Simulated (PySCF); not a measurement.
# C₂H₈BNO₂: a tour of settings

Which settings matter for C₂H₈BNO₂ (`COB(N)OC`)?

The runs use PySCF 2.14.0, with density-fitted response routines of our own; the level of theory stands in each step. All values are computed, except where a source is named. Atoms are numbered from 0 throughout.

### 1 The starting structure

14 atoms, charge 0, multiplicity 1; geometry from: GFN2-xTB.

Bonds of the start (Å): C0–O1 1.41, O1–B2 1.37, B2–N3 1.41, B2–O4 1.37, O4–C5 1.40, C0–H6 1.09, C0–H7 1.09, C0–H8 1.09, N3–H9 1.00, N3–H10 1.00, C5–H11 1.09, C5–H12 1.09, C5–H13 1.09.

### 2 Spin-spin couplings: PBE0/cc-pVDZ

What the job is given:

```
{"job": {"kind": "j", "xc": "PBE0", "basis": "cc-pVDZ", "scf": {"guess": "sap"}}, "charge": 0, "multiplicity": 1}
C     -2.278313    -0.544587     0.268339
O     -1.479171     0.591336     0.500525
B     -0.116075     0.526563     0.420947
N      0.592139     1.721787     0.658666
O      0.479278    -0.677967     0.130758
C      1.871048    -0.833047     0.055577
H     -2.428998    -0.688184    -0.805609
H     -1.815895    -1.444749     0.678179
H     -3.242069    -0.368535     0.749047
H      1.589751     1.810694     0.634863
H      0.109519     2.574056     0.869561
H      2.068607    -1.884581    -0.158413
H      2.296078    -0.219518    -0.745467
H      2.353424    -0.563741     1.000886
```

Method: PBE0/cc-pVDZ indirect spin-spin coupling, non-relativistic, gas phase.

Started as:

```console
$ OMP_NUM_THREADS=1 python probes_run.py task.json out
```

The driver reads the jobs from task.json and runs them one after another.

Standard output:

```text
final grid: 110008 points
cycle   1  E = -309.0147963666  dE =  1.527e-01  |g| = 2.676e+00  |ddm| = 9.719e+00
cycle   2  E = -308.9668198158  dE =  4.798e-02  |g| = 2.942e+00  |ddm| = 9.313e+00
cycle   3  E = -310.8344701409  dE = -1.868e+00  |g| = 2.892e-01  |ddm| = 5.016e+00
cycle   4  E = -310.8501823051  dE = -1.571e-02  |g| = 1.767e-01  |ddm| = 8.371e-01
cycle   5  E = -310.8561073150  dE = -5.925e-03  |g| = 3.579e-02  |ddm| = 2.591e-01
cycle   6  E = -310.8563409729  dE = -2.337e-04  |g| = 1.135e-02  |ddm| = 6.312e-02
cycle   7  E = -310.8563638583  dE = -2.289e-05  |g| = 3.267e-03  |ddm| = 1.511e-02
cycle   8  E = -310.8563661482  dE = -2.290e-06  |g| = 4.779e-04  |ddm| = 5.416e-03
cycle   9  E = -310.8563661917  dE = -4.355e-08  |g| = 1.659e-04  |ddm| = 7.226e-04
cycle  10  E = -310.8563661962  dE = -4.416e-09  |g| = 7.734e-05  |ddm| = 2.805e-04
cycle  11  E = -310.8563661974  dE = -1.198e-09  |g| = 4.947e-06  |ddm| = 9.949e-05
cycle  12  E = -310.8563661974  dE = -6.253e-12  |g| = 1.636e-06  |ddm| = 1.069e-05
converged SCF energy = -310.8563661974

Indirect spin-spin couplings (Hz)
  i      j    bonds     total        FC       PSO       DSO        SD
  0 C    1 O    1      5.334     6.878    -1.422    -0.122         -
  0 C    2 B    2     -1.025    -0.914    -0.051    -0.050    -0.010
  0 C    3 N    3     -1.290    -1.309    -0.008     0.039    -0.012
  0 C    4 O    3     -3.637    -3.654     0.038    -0.022         -
  0 C    5 C    4      0.256     0.285     0.040    -0.069         -
  0 C    6 H    1    136.259   135.385     0.085     0.789         -
  0 C    7 H    1    137.060   136.198     0.036     0.826         -
  0 C    8 H    1    135.726   134.881     0.088     0.757         -
  0 C    9 H    4      1.189     1.357     0.287    -0.454         -
  1 O    2 B    1    -23.102   -26.143     3.295    -0.208    -0.046
  1 O    3 N    2      8.064     8.047    -0.200     0.003     0.214
  1 O    5 C    3     -0.183    -0.277     0.041     0.052         -
  1 O    6 H    2     -3.169    -2.486    -0.795     0.112         -
  1 O    7 H    2     -1.691    -1.013    -0.798     0.120         -
  1 O    8 H    2     -8.292    -7.618    -0.757     0.083         -
  1 O    9 H    3     -6.375    -6.605    -0.090     0.319         -
  1 O   10 H    3     -0.166    -0.301     0.189    -0.054         -
  2 B    3 N    1    -40.094   -41.500     1.691    -0.146    -0.138
  2 B    4 O    1    -21.663   -24.696     3.289    -0.214    -0.042
  2 B    5 C    2     -0.227    -0.100    -0.072    -0.049    -0.006
  2 B    6 H    3     -0.025     0.127     0.046    -0.186    -0.012
  2 B    7 H    3      2.067     2.198    -0.231     0.109    -0.009
  2 B    8 H    3      4.929     5.079     0.485    -0.661     0.026
  2 B    9 H    2      5.983     6.898    -0.195    -0.606    -0.113
  2 B   10 H    2      3.390     4.342    -0.301    -0.544    -0.107
  2 B   11 H    3      5.789     5.938     0.489    -0.671     0.033
  2 B   12 H    3      0.506     0.641    -0.109    -0.018    -0.008
  2 B   13 H    3      0.701     0.829    -0.127     0.007    -0.008
  3 N    4 O    2     -0.178     0.399    -0.664    -0.003     0.091
  3 N    5 C    3     -1.136    -1.146     0.009    -0.003     0.005
  3 N    8 H    4      0.223     0.167    -0.083     0.133     0.006
  3 N    9 H    1    -79.751   -76.450    -2.739    -0.330    -0.232
  3 N   10 H    1    -79.129   -76.054    -2.570    -0.320    -0.185
  3 N   11 H    4      0.313     0.241    -0.096     0.154     0.014
  4 O    5 C    1      5.800     7.159    -1.236    -0.123         -
  4 O    9 H    3      0.351     0.073     0.216     0.062         -
  4 O   10 H    3     -0.575    -1.026     0.129     0.322         -
  4 O   11 H    2     -8.291    -7.647    -0.721     0.078         -
  4 O   12 H    2     -2.420    -1.724    -0.816     0.120         -
  4 O   13 H    2     -2.314    -1.621    -0.814     0.120         -
  5 C    8 H    5     -0.182    -0.072     0.227    -0.337         -
  5 C    9 H    4      0.161     0.070    -0.188     0.278         -
  5 C   10 H    4      0.663     0.788     0.332    -0.457         -
  5 C   11 H    1    137.905   137.082     0.071     0.753         -
  5 C   12 H    1    134.146   133.226     0.122     0.798         -
  5 C   13 H    1    133.924   133.000     0.123     0.801         -
  6 H    7 H    2     -9.714    -9.228     1.801    -2.287         -
  6 H    8 H    2     -9.017    -8.422     1.986    -2.581         -
  6 H    9 H    5     -0.664    -0.199     0.942    -1.408         -
  6 H   10 H    5     -0.466    -0.090     0.766    -1.143         -
  6 H   11 H    6     -0.162    -0.001     0.322    -0.482         -
  6 H   12 H    6     -0.169     0.020     0.353    -0.542         -
  6 H   13 H    6     -0.356    -0.007     0.779    -1.127         -
  7 H    8 H    2     -9.241    -8.639     1.934    -2.535         -
  7 H    9 H    5     -0.628    -0.159     0.915    -1.385         -
  7 H   10 H    5     -0.505    -0.034     0.955    -1.426         -
  7 H   12 H    6     -0.342    -0.035     0.687    -0.994         -
  8 H    9 H    5     -0.523    -0.011     1.084    -1.596         -
  8 H   10 H    5     -0.236     0.050     0.585    -0.872         -
  8 H   11 H    6     -0.281     0.036     0.696    -1.013         -
  8 H   12 H    6     -0.353     0.027     0.828    -1.209         -
  8 H   13 H    6     -0.335     0.002     0.717    -1.054         -
  9 H   10 H    2     -3.670    -3.292     4.982    -5.359         -
  9 H   11 H    5     -0.495    -0.110     0.792    -1.177         -
  9 H   12 H    5      0.428    -0.122    -1.243     1.793         -
  9 H   13 H    5      0.436    -0.142    -1.307     1.885         -
 10 H   11 H    5     -0.834    -0.236     1.313    -1.910         -
 10 H   12 H    5     -0.539    -0.111     1.018    -1.446         -
 10 H   13 H    5     -0.538    -0.115     1.010    -1.433         -
 11 H   12 H    2     -9.943    -9.357     1.935    -2.521         -
 11 H   13 H    2     -9.948    -9.362     1.930    -2.516         -
 12 H   13 H    2     -8.327    -7.815     1.853    -2.366         -
```

It took 25 s on 1 thread of Arm Neoverse N1, shared host; peak memory 0.57 GiB.

This basis has no tight s functions, so the Fermi-contact terms are rough.

Couplings of 1 Hz or more, nine at most for each number of bonds, with means over like pairs (isotopes 11B, 13C, 1H, 15N, 17O):

```
  pair  bonds  J (Hz)  Fermi contact (Hz)
 C0–H6      1   135.8               135.0
 N3–H9      1   -79.4               -76.3
 B2–N3      1   -40.1               -41.5
 O1–B2      1   -22.4               -25.4
 C0–O1      1     5.6                 7.0
 H6–H7      2    -9.4                -8.8
 B2–H9      2     4.7                 5.6
 O1–H6      2    -4.4                -3.7
 O1–N3      2     3.9                 4.2
H9–H10      2    -3.7                -3.3
 B2–H6      3     2.3                 2.5
 C0–O4      3    -1.9                -2.0
 O1–H9      3    -1.7                -2.0
 C0–N3      3    -1.2                -1.2
```

The spin-dipole term was solved for some atoms only; pairs without it lack that part.

The response was solved for the nuclei of B, C, H, N alone, so couplings that need other nuclei can be missing.

Quadrupole couplings from the field gradients of the same density:

```
atom  isotope  eQq/h (MHz)     η
  O4      17O       -9.639  0.27
  O1      17O       -9.473  0.30
  N3      14N       -4.172  0.38
  B2      11B        2.045  0.34
```

### 3 J couplings: OPBE/aug-pcSseg-1

Settings changed since step 2:

```diff
@@ -1,2 +1,2 @@
-{"job": {"kind": "j", "xc": "PBE0", "basis": "cc-pVDZ", "scf": {"guess": "sap"}}, "charge": 0, "multiplicity": 1}
+{"job": {"kind": "j", "xc": "OPBE", "basis": "aug-pcSseg-1", "scf": {"aux": "def2-universal-jkfit"}}, "charge": 0, "multiplicity": 1}
 C     -2.278313    -0.544587     0.268339
```

Level: OPBE/aug-pcSseg-1 indirect spin-spin coupling, non-relativistic, gas phase.

Standard output:

```text
final grid: 110008 points
cycle   1  E = -310.8537870329  dE =  6.241e-01  |g| = 9.149e-01  |ddm| = 6.091e+00
cycle   2  E = -310.3661160752  dE =  4.877e-01  |g| = 1.780e+00  |ddm| = 2.789e+00
cycle   3  E = -311.0174343055  dE = -6.513e-01  |g| = 1.686e-01  |ddm| = 2.170e+00
cycle   4  E = -311.0211404474  dE = -3.706e-03  |g| = 1.043e-01  |ddm| = 2.796e-01
cycle   5  E = -311.0233233017  dE = -2.183e-03  |g| = 1.993e-02  |ddm| = 1.196e-01
cycle   6  E = -311.0234032082  dE = -7.991e-05  |g| = 7.284e-03  |ddm| = 3.352e-02
cycle   7  E = -311.0234161993  dE = -1.299e-05  |g| = 8.998e-04  |ddm| = 8.525e-03
cycle   8  E = -311.0234163527  dE = -1.534e-07  |g| = 3.083e-04  |ddm| = 2.138e-03
cycle   9  E = -311.0234163742  dE = -2.149e-08  |g| = 1.089e-04  |ddm| = 5.567e-04
cycle  10  E = -311.0234163758  dE = -1.594e-09  |g| = 5.565e-05  |ddm| = 1.642e-04
cycle  11  E = -311.0234163764  dE = -5.692e-10  |g| = 8.785e-06  |ddm| = 8.775e-05
converged SCF energy = -311.0234163764

Indirect spin-spin couplings (Hz)
  i      j    bonds     total        FC       PSO       DSO        SD
  0 C    1 O    1     10.597    11.977    -1.264    -0.116         -
  0 C    2 B    2     -1.139    -1.022    -0.054    -0.053    -0.010
  0 C    3 N    3     -1.165    -1.168    -0.021     0.039    -0.015
  0 C    4 O    3     -3.255    -3.273     0.040    -0.022         -
  0 C    5 C    4      0.220     0.237     0.054    -0.070         -
  0 C    6 H    1    139.278   138.188     0.312     0.779         -
  0 C    7 H    1    137.818   136.773     0.227     0.818         -
  0 C    8 H    1    138.455   137.388     0.323     0.744         -
  0 C    9 H    4      1.484     1.563     0.379    -0.457         -
  1 O    2 B    1    -25.885   -29.299     3.741    -0.204    -0.124
  1 O    3 N    2      7.417     7.408    -0.204     0.003     0.211
  1 O    5 C    3     -0.085    -0.170     0.032     0.053         -
  1 O    6 H    2     -1.917    -1.182    -0.854     0.120         -
  1 O    7 H    2     -0.748    -0.023    -0.855     0.130         -
  1 O    8 H    2     -7.601    -6.886    -0.803     0.088         -
  1 O    9 H    3     -6.848    -7.028    -0.141     0.321         -
  1 O   10 H    3     -0.295    -0.461     0.221    -0.056         -
  2 B    3 N    1    -50.509   -52.000     1.818    -0.147    -0.180
  2 B    4 O    1    -25.567   -29.017     3.780    -0.210    -0.120
  2 B    5 C    2     -0.819    -0.689    -0.074    -0.051    -0.004
  2 B    6 H    3      0.344     0.472     0.069    -0.190    -0.007
  2 B    7 H    3      0.956     1.135    -0.276     0.105    -0.009
  2 B    8 H    3      3.365     3.364     0.638    -0.664     0.028
  2 B    9 H    2      5.848     6.653    -0.065    -0.611    -0.129
  2 B   10 H    2      3.875     4.719    -0.176    -0.550    -0.118
  2 B   11 H    3      3.256     3.238     0.653    -0.673     0.038
  2 B   12 H    3      0.226     0.377    -0.126    -0.019    -0.005
  2 B   13 H    3      0.210     0.360    -0.150     0.005    -0.005
  3 N    4 O    2     -0.446     0.125    -0.657    -0.004     0.090
  3 N    5 C    3     -1.075    -1.080     0.007    -0.003     0.001
  3 N    7 H    4      0.164     0.125    -0.083     0.121     0.001
  3 N    8 H    4      0.222     0.199    -0.115     0.133     0.005
  3 N    9 H    1    -77.990   -74.265    -2.873    -0.303    -0.549
  3 N   10 H    1    -77.066   -73.522    -2.754    -0.294    -0.496
  3 N   11 H    4      0.258     0.220    -0.131     0.154     0.014
  4 O    5 C    1     11.079    12.249    -1.054    -0.117         -
  4 O    7 H    4      0.151     0.215     0.185    -0.249         -
  4 O    8 H    4      0.158     0.130    -0.146     0.174         -
  4 O    9 H    3      0.352     0.075     0.210     0.067         -
  4 O   10 H    3     -0.593    -1.009     0.091     0.325         -
  4 O   11 H    2     -7.820    -7.132    -0.770     0.082         -
  4 O   12 H    2     -1.194    -0.453    -0.870     0.128         -
  4 O   13 H    2     -1.122    -0.381    -0.871     0.129         -
  5 C   10 H    4      0.627     0.665     0.422    -0.460         -
  5 C   11 H    1    140.191   139.142     0.307     0.742         -
  5 C   12 H    1    135.793   134.662     0.342     0.789         -
  5 C   13 H    1    135.408   134.275     0.342     0.791         -
  6 H    7 H    2    -12.912   -12.723     2.141    -2.330         -
  6 H    8 H    2    -12.370   -12.129     2.379    -2.621         -
  6 H    9 H    5     -0.441    -0.251     1.223    -1.413         -
  6 H   10 H    5     -0.227    -0.074     0.992    -1.146         -
  7 H    8 H    2    -12.306   -12.069     2.339    -2.576         -
  7 H    9 H    5     -0.386    -0.186     1.189    -1.389         -
  7 H   10 H    5     -0.222    -0.024     1.231    -1.430         -
  8 H    9 H    5     -0.200    -0.006     1.408    -1.602         -
  9 H   10 H    2     -4.593    -5.171     6.024    -5.447         -
  9 H   11 H    5     -0.274    -0.114     1.023    -1.184         -
 10 H   11 H    5     -0.477    -0.250     1.692    -1.919         -
 10 H   12 H    5     -0.190    -0.045     1.308    -1.454         -
 10 H   13 H    5     -0.184    -0.042     1.299    -1.440         -
 11 H   12 H    2    -13.155   -12.920     2.325    -2.560         -
 11 H   13 H    2    -13.152   -12.917     2.320    -2.555         -
 12 H   13 H    2    -11.231   -11.041     2.215    -2.406         -
```

Wall time 50 s (1 thread of Arm Neoverse N1, shared host); peak memory 0.62 GiB.

This basis has no tight s functions, so the Fermi-contact terms are rough.

This run: J(C0,H6) 137.8 Hz, J(N3,H9) -77.5 Hz, J(B2,N3) -50.5 Hz (means over like pairs).

(Continued in part 2 of 2.)
